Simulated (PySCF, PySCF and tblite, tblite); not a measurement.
# C₅H₆N₂OS: a path driven as rotation about a bond, and NMR exchange

How fast is rotation about a bond in C₅H₆N₂OS (`CC(=S)c1nc(C)no1`), and when do the exchanging lines merge?

Programs: PySCF 2.14.0 with density-fitted response routines of our own, and tblite 0.8.0. All values are computed, except where a source is named. Atoms count from 0 throughout.

### 1 The starting structure

15 atoms, charge 0, multiplicity 1; geometry from: force field or distance geometry start.

Bonds of the start (Å): C0–C1 1.50, C0–H10 1.09, C0–H11 1.11, C0–H9 1.09, C1–C3 1.44, C1–S2 1.68, C3–N4 1.30, C3–O8 1.38, C5–C6 1.48, C5–N7 1.35, C6–H12 1.08, C6–H13 1.10, C6–H14 1.10, N4–C5 1.36, N7–O8 1.40.

### 2 GFN2-xTB relaxation, start minimum

Job settings and geometry (Å):

```
{"job": {"xc": "GFN2-xTB", "basis": "xTB", "kind": "relax"}, "charge": 0, "multiplicity": 1}
C     -2.567500    -0.298800    -0.521700
C     -1.855400    -0.037100     0.768000
S     -2.674900     0.001100     2.236700
C     -0.426300     0.166200     0.714000
N      0.305300     0.137300    -0.366000
C      1.560700     0.376900     0.111300
C      2.756000     0.453500    -0.758200
N      1.643600     0.545000     1.444200
O      0.315500     0.391900     1.852500
H     -2.175200    -1.197100    -0.990700
H     -2.427600     0.550800    -1.197700
H     -3.655300    -0.438600    -0.375200
H      2.478700     0.292100    -1.792500
H      3.489400    -0.315600    -0.475500
H      3.228700     1.440800    -0.671200
```

The run is started by

```bash
$ OMP_NUM_THREADS=1 python ens_run.py task.json out
```

One launch serves the whole session.

Standard output:

```text
step      E/eV     max force
  0    -731.21132    3.057
  1    -731.38458    0.833
  2    -731.40245    0.329
  3    -731.40848    0.218
  4    -731.41631    0.208
  5    -731.42028    0.174
  6    -731.42329    0.115
  7    -731.42478    0.082
  8    -731.42551    0.055
  9    -731.42581    0.047
 10    -731.42602    0.045
 11    -731.42625    0.037
 12    -731.42645    0.036
 13    -731.42658    0.027
 14    -731.42666    0.024
 15    -731.42674    0.022
 16    -731.42680    0.024
 17    -731.42685    0.017
 18    -731.42689    0.013
 19    -731.42692    0.015
 20    -731.42695    0.017
 21    -731.42698    0.016
 22    -731.42700    0.014
 23    -731.42702    0.011
 24    -731.42704    0.011
 25    -731.42706    0.011
 26    -731.42707    0.014
 27    -731.42709    0.016
 28    -731.42710    0.014
 29    -731.42712    0.010
 30    -731.42713    0.009
 31    -731.42715    0.013
 32    -731.42716    0.016
 33    -731.42718    0.015
 34    -731.42720    0.014
 35    -731.42722    0.008
 36    -731.42722    0.007
 37    -731.42723    0.008
 38    -731.42724    0.007
 39    -731.42724    0.006
 40    -731.42725    0.004
 41    -731.42725    0.004
 42    -731.42725    0.003
 43    -731.33818    1.310
 44    -731.40197    0.693
 45    -731.42269    0.410
 46    -731.42703    0.248
 47    -731.42869    0.079
 48    -731.42895    0.051
 49    -731.42911    0.037
 50    -731.42924    0.030
 51    -731.42932    0.019
 52    -731.42936    0.016
 53    -731.42938    0.013
 54    -731.42940    0.015
 55    -731.42942    0.012
 56    -731.42944    0.012
 57    -731.42946    0.011
 58    -731.42948    0.011
 59    -731.42949    0.010
 60    -731.42950    0.008
 61    -731.42951    0.009
 62    -731.42953    0.009
 63    -731.42954    0.012
 64    -731.42956    0.013
 65    -731.42958    0.013
 66    -731.42960    0.014
 67    -731.42964    0.020
 68    -731.42969    0.020
 69    -731.42972    0.014
 70    -731.42977    0.017
 71    -731.42983    0.025
 72    -731.42995    0.033
 73    -731.43012    0.038
 74    -731.43034    0.049
 75    -731.43061    0.055
 76    -731.43094    0.051
 77    -731.43127    0.067
 78    -731.43080    0.154
 79    -731.43175    0.041
 80    -731.43194    0.033
 81    -731.43229    0.105
 82    -731.43263    0.038
 83    -731.43289    0.035
 84    -731.43126    0.268
 85    -731.43347    0.035
 86    -731.43370    0.023
 87    -731.43114    0.276
 88    -731.43389    0.021
 89    -731.43401    0.018
 90    -731.43403    0.090
 91    -731.43423    0.019
 92    -731.43429    0.021
 93    -731.43449    0.044
 94    -731.43464    0.033
 95    -731.43508    0.036
 96    -731.43535    0.043
 97    -731.43584    0.044
 98    -731.43610    0.043
 99    -731.43546    0.142
100    -731.43644    0.029
101    -731.43651    0.023
102    -731.43658    0.017
103    -731.43665    0.015
104    -731.43676    0.020
105    -731.43690    0.027
106    -731.43702    0.027
107    -731.43713    0.023
108    -731.43727    0.025
109    -731.43745    0.024
110    -731.43762    0.029
111    -731.43773    0.025
112    -731.43780    0.023
113    -731.43788    0.023
114    -731.43798    0.029
115    -731.43814    0.035
116    -731.43828    0.030
117    -731.43845    0.039
118    -731.43862    0.043
119    -731.43882    0.041
120    -731.43903    0.038
121    -731.43920    0.028
122    -731.43930    0.030
123    -731.43934    0.015
124    -731.43937    0.024
125    -731.43939    0.017
126    -731.43944    0.010
127    -731.43945    0.009
128    -731.43946    0.009
129    -731.43947    0.008
130    -731.43948    0.008
131    -731.43951    0.011
132    -731.43954    0.012
133    -731.43957    0.013
134    -731.43960    0.012
135    -731.43963    0.012
136    -731.43967    0.013
137    -731.43970    0.019
138    -731.43972    0.010
139    -731.43973    0.006
140    -731.43974    0.006
141    -731.43975    0.006
142    -731.43975    0.004
143    -731.43976    0.004
144    -731.43976    0.003
```

Relaxing gained 0.228 eV and moved the atoms by 0.43 Å on average (rms).

### 3 Relaxed scan, rotation

Job settings and geometry (Å):

```
{"job": {"xc": "GFN2-xTB", "basis": "xTB", "coordinate": [["t", [4, 3, 1, 0], 0.25], ["t", [4, 3, 1, 2], 0.25], ["t", [8, 3, 1, 0], 0.25], ["t", [8, 3, 1, 2], 0.25]], "kind": "drive"}, "charge": 0, "multiplicity": 1}
C     -2.527748    -0.400604    -0.492319
C     -1.865918    -0.017013     0.781055
S     -2.659550     0.141699     2.196145
C     -0.446138     0.218880     0.711178
N      0.305599     0.093061    -0.353685
C      1.543736     0.419105     0.097236
C      2.750009     0.423648    -0.753014
N      1.544995     0.727569     1.370039
O      0.266447     0.601923     1.779089
H     -2.010126    -1.248177    -0.939614
H     -2.456028     0.422783    -1.203483
H     -3.571979    -0.643238    -0.318185
H      2.605432     1.105566    -1.588512
H      2.915240    -0.573061    -1.157405
H      3.607793     0.732040    -0.163942
```

Standard output:

```text
point  coordinate     E/eV
  0    103.100     -731.42724
  1    118.000     -731.40249
  2    132.800     -731.35408
  3    147.800     -731.30004
  4    163.000     -731.25440
  5    178.200     -731.23187
  6    193.500     -731.23822
  7    208.700     -731.26956
  8    223.700     -731.31557
  9    238.700     -731.36081
 10    253.500     -731.39324
 11    268.300     -731.40710
```

The highest point is number 5, 4.5 kcal/mol above the first.

### 4 Nudged elastic band, leg 1

Changed since step 3:

```diff
@@ -1,2 +1,2 @@
-{"job": {"xc": "GFN2-xTB", "basis": "xTB", "coordinate": [["t", [4, 3, 1, 0], 0.25], ["t", [4, 3, 1, 2], 0.25], ["t", [8, 3, 1, 0], 0.25], ["t", [8, 3, 1, 2], 0.25]], "kind": "drive"}, "charge": 0, "multiplicity": 1}
+{"job": {"xc": "GFN2-xTB", "basis": "xTB", "kind": "neb"}, "charge": 0, "multiplicity": 1}
 C     -2.527748    -0.400604    -0.492319
```

Standard output:

```text
image   E - E0 / eV
  0       0.0000
  1       0.0364
  2       0.1710
  3       0.2045
  4       0.1070
  5       0.0363
  6       0.0188
```

The highest point is number 3, 4.7 kcal/mol above the first.

### 5 Saddle search, leg 1

Job settings and geometry (Å):

```
{"job": {"xc": "GFN2-xTB", "basis": "xTB", "kind": "saddle"}, "charge": 0, "multiplicity": 1}
C     -2.673650    -0.807901    -0.187060
C     -1.886949     0.229854     0.525437
S     -2.525852     1.479966     1.331881
C     -0.432404     0.079774     0.463153
N      0.393051     0.739898    -0.287563
C      1.608132     0.204120     0.037206
C      2.865205     0.635081    -0.606440
N      1.514482    -0.726133     0.944097
O      0.190427    -0.828011     1.228626
H     -2.380279    -1.802041     0.151759
H     -2.456186    -0.750881    -1.255419
H     -3.738047    -0.656859    -0.025817
H      2.727043     1.623575    -1.035012
H      3.122472    -0.060682    -1.404120
H      3.672554     0.640239     0.119271
```

Standard output:

```text
step      E/eV     max force
  0    -731.23526   0.0467
  1    -731.23289   0.2223
  2    -731.23435   0.0515
  3    -731.23404   0.0452
  4    -731.23418   0.0751
  5    -731.23457   0.1027
  6    -731.23589   0.0651
  7    -731.23650   0.1603
  8    -731.23674   0.0251
  9    -731.23752   0.0544
 10    -731.23713   0.0081
 11    -731.23760   0.0104
 12    -731.23802   0.0197
 13    -731.23842   0.0203
 14    -731.23878   0.0206
 15    -731.23918   0.0319
 16    -731.23954   0.0203
 17    -731.23970   0.0601
 18    -731.23970   0.0078
 19    -731.23984   0.0193
 20    -731.23992   0.0240
 21    -731.23996   0.0032
lowest wavenumbers (cm-1): -56.4 80.9 87.9 131.9 134.4 234.2
```

Point group C1; 1 imaginary mode, 56i cm⁻¹, carried by O8, C0, S2, N7. Steps downhill from it reached both ends.

### 6 Shieldings, start: B3LYP/pcSseg-1

Job settings and geometry (Å):

```
{"job": {"kind": "nmr", "xc": "B3LYP", "basis": "pcSseg-1", "pop": false}, "charge": 0, "multiplicity": 1}
C     -2.527748    -0.400604    -0.492319
C     -1.865918    -0.017013     0.781055
S     -2.659550     0.141699     2.196145
C     -0.446138     0.218880     0.711178
N      0.305599     0.093061    -0.353685
C      1.543736     0.419105     0.097236
C      2.750009     0.423648    -0.753014
N      1.544995     0.727569     1.370039
O      0.266447     0.601923     1.779089
H     -2.010126    -1.248177    -0.939614
H     -2.456028     0.422783    -1.203483
H     -3.571979    -0.643238    -0.318185
H      2.605432     1.105566    -1.588512
H      2.915240    -0.573061    -1.157405
H      3.607793     0.732040    -0.163942
```

Standard output:

```text
coarse grid: 13984 points
cycle   1  E = -776.8068542198  dE =  1.659e+00  |g| = 6.322e-01  |ddm| = 3.898e+00
cycle   2  E = -776.6614249149  dE =  1.454e-01  |g| = 1.028e+00  |ddm| = 1.495e+00
cycle   3  E = -776.8822627998  dE = -2.208e-01  |g| = 2.294e-01  |ddm| = 1.130e+00
cycle   4  E = -776.8937898926  dE = -1.153e-02  |g| = 9.039e-02  |ddm| = 3.372e-01
cycle   5  E = -776.8957424477  dE = -1.953e-03  |g| = 2.864e-02  |ddm| = 1.190e-01
cycle   6  E = -776.8959037895  dE = -1.613e-04  |g| = 8.327e-03  |ddm| = 2.570e-02
cycle   7  E = -776.8959154453  dE = -1.166e-05  |g| = 4.225e-03  |ddm| = 8.882e-03
cycle   8  E = -776.8959192052  dE = -3.760e-06  |g| = 7.373e-04  |ddm| = 3.946e-03
final grid: 133216 points
cycle   9  E = -776.9738088495  dE = -3.359e-05  |g| = 6.887e-03  |ddm| = 2.348e-02
cycle  10  E = -776.9737883433  dE =  2.051e-05  |g| = 1.206e-02  |ddm| = 1.314e-02
cycle  11  E = -776.9738176529  dE = -2.931e-05  |g| = 2.481e-03  |ddm| = 1.056e-02
cycle  12  E = -776.9738190391  dE = -1.386e-06  |g| = 3.635e-04  |ddm| = 2.241e-03
cycle  13  E = -776.9738190558  dE = -1.662e-08  |g| = 2.400e-04  |ddm| = 4.627e-04
cycle  14  E = -776.9738190681  dE = -1.233e-08  |g| = 5.492e-05  |ddm| = 2.488e-04
cycle  15  E = -776.9738190688  dE = -6.810e-10  |g| = 1.945e-05  |ddm| = 7.657e-05
converged SCF energy = -776.9738190688

GIAO shielding tensors (ppm)
atom      isotropic    diamagn.    paramagn.     s11        s22        s33       span
  0 C      138.498     246.110    -107.611    115.088    122.879    177.528     62.439
  1 C      -64.881     258.305    -323.186   -246.499    -84.961    136.817    383.316
  2 S     -826.860    1055.673   -1882.532  -2698.581   -435.385    653.387   3351.968
  3 C        3.779     260.442    -256.663    -67.889     13.498     65.727    133.616
  4 N      -24.398     332.737    -357.135   -227.970    -44.786    199.562    427.531
  5 C        5.547     259.218    -253.671    -84.549     11.768     89.421    173.969
  6 C      167.483     245.393     -77.909    155.986    162.305    184.160     28.174
  7 N     -148.079     324.619    -472.697   -358.707   -131.848     46.319    405.026
  8 O      -92.854     402.871    -495.725   -201.994   -180.948    104.379    306.372
  9 H       27.884      30.074      -2.190     23.954     28.790     30.909      6.956
 10 H       28.223      29.295      -1.073     24.802     28.252     31.614      6.812
 11 H       28.516      28.126       0.390     24.812     28.686     32.051      7.240
 12 H       29.181      28.069       1.113     25.241     27.481     34.822      9.581
 13 H       29.180      28.350       0.830     25.310     27.410     34.819      9.509
 14 H       29.082      25.994       3.089     24.615     27.894     34.739     10.123
```

It took 37 s on 1 thread of Intel Xeon Platinum 8375C at 2.90GHz, shared host; peak memory 0.85 GiB.

This run: HOMO -6.61 eV, LUMO -3.44 eV; dipole 3.12 D.

(Continued in part 2 of 2.)
